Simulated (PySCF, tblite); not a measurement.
# C₆H₁₂GeO: geometry, infrared bands and NMR shifts

What infrared bands and NMR shifts should C₆H₁₂GeO (`C=C1[C@@H](O)[C@H]1[GeH2][CH2]C`) show?

Programs: tblite 0.8.0 and PySCF 2.14.0, with density-fitted response routines of our own. Each step states its level of theory. These are calculated values for one molecule in the gas phase, unless marked as measured. Atoms are numbered from 0 throughout.

## (1) The molecule as given

20 atoms, charge 0, multiplicity 1; geometry from: force field or distance geometry start.

Bonds of the start (Å): C0–C1 1.32, C1–C2 1.54, C2–O3 1.40, C2–C4 1.42, C4–Ge5 1.96, Ge5–C6 1.96, C6–C7 1.52, C4–C1 1.55, C0–H8 1.08, C0–H9 1.09, C2–H10 1.12, O3–H11 0.99, C4–H12 1.11, Ge5–H13 1.55, Ge5–H14 1.54, C6–H15 1.10, C6–H16 1.12, C7–H17 1.10, C7–H18 1.11, C7–H19 1.11.

## (2) Relaxing the molecule with GFN2-xTB

The job: settings as JSON, then the geometry in Å.

```
{"job": {"kind": "relax", "xc": "GFN2-xTB", "basis": "xTB"}, "charge": 0, "multiplicity": 1}
C     -1.454300     1.741600    -0.758600
C     -1.408800     0.871200     0.228700
C     -2.051600    -0.083600     1.249200
O     -2.583800    -1.213100     0.617600
C     -0.631900     0.022400     1.267400
Ge     0.407800    -1.377600     0.375500
C      2.241700    -0.755800     0.098300
C      2.262900     0.515300    -0.732200
H     -0.546200     2.169200    -1.157600
H     -2.427800     2.029800    -1.166200
H     -2.654200     0.417100     2.042800
H     -3.512900    -0.981900     0.368800
H     -0.181300     0.642200     2.072700
H      0.436700    -2.641300     1.272100
H     -0.226400    -1.716100    -0.990100
H      2.812300    -1.554500    -0.403500
H      2.710200    -0.557300     1.092300
H      3.305100     0.817800    -0.917900
H      1.761800     0.334700    -1.708900
H      1.735500     1.330400    -0.195300
```

On the command line:

```
$ OMP_NUM_THREADS=1 python probes_run.py task.json out
```

The driver reads the jobs from task.json and runs them one after another.

What it wrote:

```text
step      E/eV     max force
  0    -676.19089    3.309
  1    -676.51859    1.818
  2    -676.64356    0.833
  3    -676.67795    1.171
  4    -676.69856    0.297
  5    -676.70671    0.300
  6    -676.71694    0.210
  7    -676.72248    0.224
  8    -676.72673    0.139
  9    -676.72976    0.167
 10    -676.73206    0.144
 11    -676.73374    0.106
 12    -676.73515    0.091
 13    -676.73646    0.099
 14    -676.73767    0.101
 15    -676.73871    0.080
 16    -676.73971    0.072
 17    -676.74082    0.094
 18    -676.74208    0.098
 19    -676.74338    0.095
 20    -676.74453    0.088
 21    -676.74552    0.074
 22    -676.74649    0.076
 23    -676.74760    0.085
 24    -676.74876    0.100
 25    -676.74972    0.085
 26    -676.75040    0.059
 27    -676.75095    0.059
 28    -676.75157    0.073
 29    -676.75234    0.105
 30    -676.75316    0.105
 31    -676.75385    0.072
 32    -676.75434    0.082
 33    -676.75473    0.070
 34    -676.75512    0.077
 35    -676.75555    0.072
 36    -676.75581    0.051
 37    -676.75608    0.033
 38    -676.75636    0.042
 39    -676.75666    0.056
 40    -676.75692    0.054
 41    -676.75715    0.040
 42    -676.75739    0.033
 43    -676.75767    0.041
 44    -676.75797    0.048
 45    -676.75823    0.038
 46    -676.75844    0.042
 47    -676.75864    0.036
 48    -676.75889    0.036
 49    -676.75916    0.037
 50    -676.75938    0.035
 51    -676.75954    0.030
 52    -676.75968    0.029
 53    -676.75985    0.040
 54    -676.76006    0.038
 55    -676.76023    0.028
 56    -676.76037    0.030
 57    -676.76050    0.028
 58    -676.76072    0.048
 59    -676.76109    0.065
 60    -676.76159    0.067
 61    -676.76201    0.044
 62    -676.76227    0.043
 63    -676.76248    0.040
 64    -676.76274    0.043
 65    -676.76312    0.054
 66    -676.76353    0.046
 67    -676.76386    0.033
 68    -676.76409    0.033
 69    -676.76429    0.033
 70    -676.76453    0.036
 71    -676.76476    0.029
 72    -676.76494    0.024
 73    -676.76508    0.029
 74    -676.76521    0.028
 75    -676.76535    0.025
 76    -676.76545    0.019
 77    -676.76551    0.017
 78    -676.76556    0.017
 79    -676.76562    0.016
 80    -676.76570    0.019
 81    -676.76579    0.027
 82    -676.76590    0.027
 83    -676.76603    0.037
 84    -676.76616    0.034
 85    -676.76629    0.025
 86    -676.76640    0.024
 87    -676.76651    0.025
 88    -676.76665    0.033
 89    -676.76680    0.034
 90    -676.76693    0.030
 91    -676.76703    0.023
 92    -676.76711    0.022
 93    -676.76720    0.025
 94    -676.76729    0.021
 95    -676.76738    0.020
 96    -676.76748    0.023
 97    -676.76759    0.025
 98    -676.76769    0.022
 99    -676.76778    0.018
100    -676.76785    0.018
101    -676.76790    0.018
102    -676.76794    0.016
103    -676.76798    0.012
104    -676.76801    0.014
105    -676.76804    0.011
106    -676.76806    0.008
```

Along the way: (not every step is listed)

| step | energy from step 0 (eV) | largest force (eV/Å) |
| --- | --- | --- |
| 0 | 0.0000 | 3.3092 |
| 1 | -0.3277 | 1.8179 |
| 2 | -0.4527 | 0.8335 |
| 3 | -0.4871 | 1.1705 |
| 4 | -0.5077 | 0.2973 |
| 5 | -0.5158 | 0.3001 |
| 6 | -0.5261 | 0.2096 |
| 7 | -0.5316 | 0.2242 |
| 8 | -0.5358 | 0.1390 |
| 17 | -0.5499 | 0.0943 |
| 26 | -0.5595 | 0.0593 |
| 35 | -0.5647 | 0.0718 |
| 44 | -0.5671 | 0.0476 |
| 53 | -0.5690 | 0.0397 |
| 62 | -0.5714 | 0.0433 |
| 71 | -0.5739 | 0.0289 |
| 80 | -0.5748 | 0.0192 |
| 89 | -0.5759 | 0.0343 |
| 98 | -0.5768 | 0.0220 |
| 101 | -0.5770 | 0.0175 |
| 102 | -0.5770 | 0.0162 |
| 103 | -0.5771 | 0.0122 |
| 104 | -0.5771 | 0.0136 |
| 105 | -0.5772 | 0.0108 |
| 106 | -0.5772 | 0.0085 |

Close pairs (by a distance rule), those that changed most:

| bond | before (Å) | after (Å) | change (Å) |
| --- | --- | --- | --- |
| C1–C4 | 1.550 | 1.461 | -0.089 |
| C2–C4 | 1.424 | 1.511 | +0.087 |
| C1–C2 | 1.538 | 1.466 | -0.073 |
| Ge5–H13 | 1.550 | 1.502 | -0.048 |
| Ge5–H14 | 1.543 | 1.503 | -0.040 |
| Ge5–C6 | 1.956 | 1.988 | +0.032 |
| C4–H12 | 1.112 | 1.083 | -0.029 |
| C2–H10 | 1.115 | 1.089 | -0.026 |

The next job starts from the end point, and lists it.

## (3) Infrared spectrum with GFN2-xTB

The job: settings as JSON, then the geometry in Å.

```
{"job": {"kind": "ir", "xc": "GFN2-xTB", "basis": "xTB"}, "charge": 0, "multiplicity": 1}
C     -1.766781     1.800985    -0.694736
C     -1.542411     0.952183     0.276790
C     -2.080862    -0.016007     1.236410
O     -2.467867    -1.289225     0.796437
C     -0.594953     0.234634     1.127126
Ge     0.352215    -1.284033     0.298771
C      2.280262    -0.827990     0.136624
C      2.496749     0.413508    -0.717686
H     -0.963333     2.341057    -1.169820
H     -2.764062     2.005233    -1.052101
H     -2.641579     0.342429     2.098943
H     -3.297553    -1.228456     0.310190
H     -0.098229     0.775132     1.923188
H      0.153562    -2.523606     1.123483
H     -0.226157    -1.524340    -1.067779
H      2.814654    -1.673139    -0.297761
H      2.701472    -0.669977     1.130896
H      3.556260     0.647415    -0.811344
H      2.090432     0.263123    -1.716482
H      1.993033     1.271751    -0.275840
```

What it wrote:

```text
mode    cm-1     km/mol
  1      40.9      0.36
  2      52.8      0.07
  3     105.2      0.23
  4     115.6      0.62
  5     142.5     14.14
  6     189.1      3.13
  7     218.6      0.15
  8     245.8      6.79
  9     274.2    140.45
 10     348.2     10.42
 11     396.8     21.70
 12     437.7     50.63
 13     506.3     18.89
 14     554.1     30.17
 15     592.7     33.63
 16     640.5      5.49
 17     665.2    168.61
 18     734.9     88.37
 19     750.0     70.42
 20     816.1      5.77
 21     825.6    160.41
 22     874.5     23.14
 23     904.9     38.36
 24     963.0     17.84
 25     967.6      5.46
 26    1005.6      8.64
 27    1020.4     11.63
 28    1043.0     19.03
 29    1069.1      5.52
 30    1111.4     15.20
 31    1143.3     46.02
 32    1196.4     84.79
 33    1218.5     91.87
 34    1233.3      5.17
 35    1257.4      2.78
 36    1307.1     27.24
 37    1414.2      0.60
 38    1430.8      3.85
 39    1471.4      0.25
 40    1501.3      1.96
 41    1504.2      2.89
 42    1869.6     40.76
 43    1956.7    261.59
 44    2021.8    504.17
 45    2947.0     79.68
 46    2956.6     40.11
 47    2977.0     32.59
 48    3008.3     74.94
 49    3010.8     25.90
 50    3014.4     61.29
 51    3019.7     21.36
 52    3073.8     26.62
 53    3090.9     38.12
 54    3527.8      8.08
```

The strongest bands and the atoms that carry them (share of the mass-weighted mode):

| cm⁻¹ | km/mol | atoms |
| --- | --- | --- |
| 274 | 140.4 | H11 78 %, O3 12 % |
| 665 | 168.6 | H13 68 % |
| 735 | 88.4 | H15 14 %, H16 13 %, C4 12 %, H9 11 % |
| 826 | 160.4 | H14 50 %, H13 46 % |
| 1196 | 84.8 | C2 22 %, H10 21 %, H11 20 %, O3 17 % |
| 1218 | 91.9 | H11 39 %, H10 36 % |
| 1957 | 261.6 | H14 54 %, H13 45 % |
| 2022 | 504.2 | H13 54 %, H14 45 % |

## (4) NMR shieldings: PBE0/pcSseg-1

Same as in step 3 but for these lines:

```diff
@@ -1,2 +1,2 @@
-{"job": {"kind": "ir", "xc": "GFN2-xTB", "basis": "xTB"}, "charge": 0, "multiplicity": 1}
+{"job": {"kind": "nmr", "xc": "PBE0", "basis": "pcSseg-1"}, "charge": 0, "multiplicity": 1}
 C     -1.766781     1.800985    -0.694736
```

Method: GIAO PBE0/pcSseg-1 NMR shielding, non-relativistic, gas phase.

What it wrote:

```text
coarse grid: 73344 points
cycle   1  E = -2386.9885647887  dE =  3.731e-01  |g| = 1.072e+00  |ddm| = 4.146e+00
cycle   2  E = -2386.9133940839  dE =  7.517e-02  |g| = 1.219e+00  |ddm| = 1.586e+00
cycle   3  E = -2387.1189334174  dE = -2.055e-01  |g| = 1.398e-01  |ddm| = 1.048e+00
cycle   4  E = -2387.1218130887  dE = -2.880e-03  |g| = 6.100e-02  |ddm| = 1.480e-01
cycle   5  E = -2387.1223888636  dE = -5.758e-04  |g| = 9.946e-03  |ddm| = 5.535e-02
cycle   6  E = -2387.1224075963  dE = -1.873e-05  |g| = 4.286e-03  |ddm| = 1.203e-02
cycle   7  E = -2387.1224118368  dE = -4.241e-06  |g| = 1.053e-03  |ddm| = 4.217e-03
final grid: 155960 points
cycle   8  E = -2387.1224331241  dE =  3.722e-07  |g| = 1.746e-03  |ddm| = 4.376e-03
cycle   9  E = -2387.1224314979  dE =  1.626e-06  |g| = 3.081e-03  |ddm| = 4.627e-03
cycle  10  E = -2387.1224338950  dE = -2.397e-06  |g| = 1.593e-04  |ddm| = 2.804e-03
cycle  11  E = -2387.1224339002  dE = -5.120e-09  |g| = 3.346e-05  |ddm| = 1.839e-04
cycle  12  E = -2387.1224339003  dE = -1.887e-10  |g| = 5.836e-06  |ddm| = 3.718e-05
converged SCF energy = -2387.1224339003

GIAO shielding tensors (ppm)
atom      isotropic    diamagn.    paramagn.     s11        s22        s33       span
  0 C       78.966     256.619    -177.653    -19.205     86.186    169.918    189.123
  1 C       37.643     263.539    -225.896    -62.575    -14.403    189.906    252.481
  2 C      135.186     251.605    -116.419     96.762    108.623    200.173    103.411
  3 O      279.299     389.595    -110.296    234.538    280.888    322.472     87.934
  4 C      171.259     246.231     -74.972    140.332    160.413    213.032     72.701
  5 Ge    1440.757    2754.312   -1313.555   1382.656   1424.426   1515.190    132.534
  6 C      177.140     250.756     -73.616    172.939    176.885    181.597      8.658
  7 C      173.747     248.348     -74.602    165.099    168.937    187.205     22.106
  8 H       26.121      33.426      -7.305     23.144     24.699     30.520      7.376
  9 H       25.839      28.711      -2.872     23.189     24.170     30.159      6.970
 10 H       27.589      31.436      -3.847     21.608     26.019     35.141     13.534
 11 H       30.356      31.227      -0.871     21.176     26.116     43.775     22.600
 12 H       30.505      31.100      -0.596     24.030     27.490     39.994     15.963
 13 H       27.172      29.449      -2.277     19.525     23.224     38.768     19.243
 14 H       28.041      30.383      -2.342     21.350     24.625     38.148     16.799
 15 H       30.821      30.021       0.800     25.207     28.757     38.498     13.291
 16 H       30.772      30.859      -0.087     25.855     28.866     37.597     11.743
 17 H       30.190      28.170       2.020     24.688     27.325     38.558     13.870
 18 H       30.584      31.506      -0.923     26.167     29.060     36.524     10.357
 19 H       30.419      32.776      -2.357     25.067     30.802     35.388     10.321
```

It took 84 s on 1 thread of Arm Neoverse N1, shared host; peak memory 1.1 GiB.

Shifts follow as δ = σ(reference) − σ, with reference shieldings (ppm) from runs at the same level and on the same kind of geometry: ¹H TMS 31.72, ¹³C TMS 186.9, ¹⁷O H2O 336.1, ⁷³Ge GeMe4 1331. The references are single molecules in the gas phase, so shifts against H2O, NH3, PH3, H3PO4 or CFCl3 are not on the usual liquid scales and can be off by tens of ppm. Atoms listed in one row are averaged.

| atoms | environment | σ (ppm) | δ (ppm) |
| --- | --- | --- | --- |
| C1 | fully substituted alkene carbon | 37.6 | 149.3 |
| C0 | terminal =CH2 carbon | 79.0 | 108.0 |
| C2 | three-membered-ring carbon | 135.2 | 51.7 |
| C4 | three-membered-ring carbon | 171.3 | 15.7 |
| C7 | methyl carbon | 173.7 | 13.2 |
| C6 | sp3 CH2 bonded to Ge | 177.1 | 9.8 |
| H9 | hydrogen on a terminal =CH2 carbon | 25.84 | 5.88 |
| H8 | hydrogen on a terminal =CH2 carbon | 26.12 | 5.60 |
| H13 | hydrogen on a germanium bonded to 2 C | 27.17 | 4.54 |
| H10 | hydrogen on a three-membered-ring carbon | 27.59 | 4.13 |
| H14 | hydrogen on a germanium bonded to 2 C | 28.04 | 3.68 |
| H11 | hydrogen on an alcohol oxygen | 30.36 | 1.36 |
| H17, H18, H19 | hydrogen on a methyl carbon | 30.40 | 1.32 |
| H12 | hydrogen on a three-membered-ring carbon | 30.50 | 1.21 |
| H16 | hydrogen on an sp3 CH2 bonded to Ge | 30.77 | 0.94 |
| H15 | hydrogen on an sp3 CH2 bonded to Ge | 30.82 | 0.90 |
| O3 | alcohol oxygen | 279.3 | 56.8 |
| Ge5 | germanium bonded to 2 C, 2 H | 1441 | -110 |

The run also stored atomic charges by several schemes (e):

| atoms | Mulliken | IAO | Hirshfeld | ESP fit |
| --- | --- | --- | --- | --- |
| C0 | -0.12 | -0.34 | -0.11 | -0.51 |
| C1 | -0.17 | -0.01 | -0.02 | 0.02 |
| C2 | 0.14 | 0.06 | 0.02 | 0.06 |
| O3 | -0.42 | -0.53 | -0.20 | -0.57 |
| C4 | -0.48 | -0.40 | -0.13 | -0.09 |
| Ge5 | 0.53 | 0.65 | 0.34 | 0.22 |
| C6 | -0.52 | -0.50 | -0.15 | -0.04 |
| C7 | -0.28 | -0.41 | -0.12 | -0.14 |

Mayer bond orders: C0–C1 2.07, C1–C2 0.88, C2–O3 0.99, C2–C4 0.90, C4–Ge5 0.79, Ge5–C6 0.95, C6–C7 1.04, C4–C1 0.89.

Ring of atoms C1, C2, C4: NICS(0) -30.2, NICS(1) -7.9, NICS(1)zz -17.6 ppm (means of both faces; NICS(1) differs between them: -9.0 and -6.7).

The two faces differ (NICS(1)zz -22.1 and -13.2 ppm).

In rings of three or four atoms NICS is ruled by the nearby σ bonds, so it says little on aromaticity.

## (5) Outcome

| quantity | value |
| --- | --- |
| strongest single infrared mode (GFN2-xTB) | 2022 cm⁻¹, 504 km/mol |
| zero-point energy (GFN2-xTB) | 98.3 kcal/mol |
| ¹³C shifts against TMS (PBE0/pcSseg-1) | 149.3, 108.0, 51.7, 15.7, 13.2, 9.8 ppm |
| ¹H shifts against TMS (PBE0/pcSseg-1, means over atoms taken as alike) | 5.88, 5.60, 4.54, 4.13, 3.68, 1.36, 1.32, 1.21, 0.94, 0.90 ppm |
| ¹⁷O shifts against H2O (PBE0/pcSseg-1) | 56.8 ppm |
| ⁷³Ge shifts against GeMe4 (PBE0/pcSseg-1) | -110 ppm |

In words: Over 106 steps the energy fell by 0.577 eV; of the close pairs, C1–C4 changed most, 1.550 to 1.461 Å. All 54 modes are real, so the xTB geometry is a minimum. The strongest single mode, at 2022 cm⁻¹, moves mainly H13 and H14. Unscaled tight-binding wavenumbers are off by several per cent, some by more. Its intensities can rank the bands wrongly. The most deshielded carbon is C1 (fully substituted alkene carbon), at 149.3 ppm: as expected for a trigonal carbon in a double bond. At PBE0/pcSseg-1: The widest tensor belongs to C1: span 252 ppm, with a paramagnetic part of -226 ppm. Spin-orbit coupling is left out, which matters for shieldings and couplings at and beside the heavy atoms.
